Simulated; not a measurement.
# Pb: the cost of one run

Computed with an electronic-structure code (DFT PBE, scalar-relativistic, plane waves, PAW, unless a step's input says otherwise).

3 further runs of the same task are left out: 1 for a known fault of the program, 2 set aside as unsound or not needed.

## (1) Starting point

The structure is hexagonal, space group P6_3/mmc (No. 194). Conventional cell: a = 3.015 Å, b = 3.015 Å, c = 5.828 Å, α = 90.00°, β = 90.00°, γ = 120.00°. Around Cd (site symmetry -6m2) lie 12 Cd at 3.01 to 3.39 Å.

Coordinates:

```
Cd
1.0
     3.01485    0.00000    0.00000
    -1.50742    2.61093    0.00000
     0.00000    0.00000    5.82765
Cd
2
Direct
  0.33333 0.66667 0.25000
  0.66667 0.33333 0.75000
```

It is the result of an earlier relaxation at this level (volume 22.94 Å³/atom; gap on the mesh: none (metal)).

(A quick probe on a coarse mesh, which set the mesh and smearing, is not shown.)

## (3) Rough relaxation on the coarse mesh (Pb, the other end member)

Contents of input.yaml:

```yaml
crystal:
  lattice:
    - [3.0433572837, 0.0, 0.0]
    - [-1.5216786418, 2.6356247205, 0.0]
    - [0.0, 0.0, 5.8827575606]
  atoms:
    - { symbol: Pb, position: [0.3333333333, 0.6666666667, 0.25] }
    - { symbol: Pb, position: [0.6666666667, 0.3333333333, 0.75] }
basis:
  ecutwfc: 420
kpoints:
  mp_grid: { grid: [6, 6, 4] }
hamiltonian:
  xc: pbe
scf:
  occupations: { method: gaussian, width: 0.1 }
output:
  forces: true
  stress: true
  eigenvalues: true
relax:
  adjacent_minimum: "off"
  f_tol: 0.05
  max_steps: 60
  cell: { stress_tol: 0.5 }
```

Started as:

```sh
dft run input.yaml --threads 1 --pin off --max-ram 2560MiB --backend cpu --events-out ev --progress --plain --runs-dir out
```

Q: Estimate wall time and peak memory on 1 thread of Intel Xeon 6975P-C (Granite Rapids), shared host.

About 3.6 s, with a peak of 0.35 GiB.
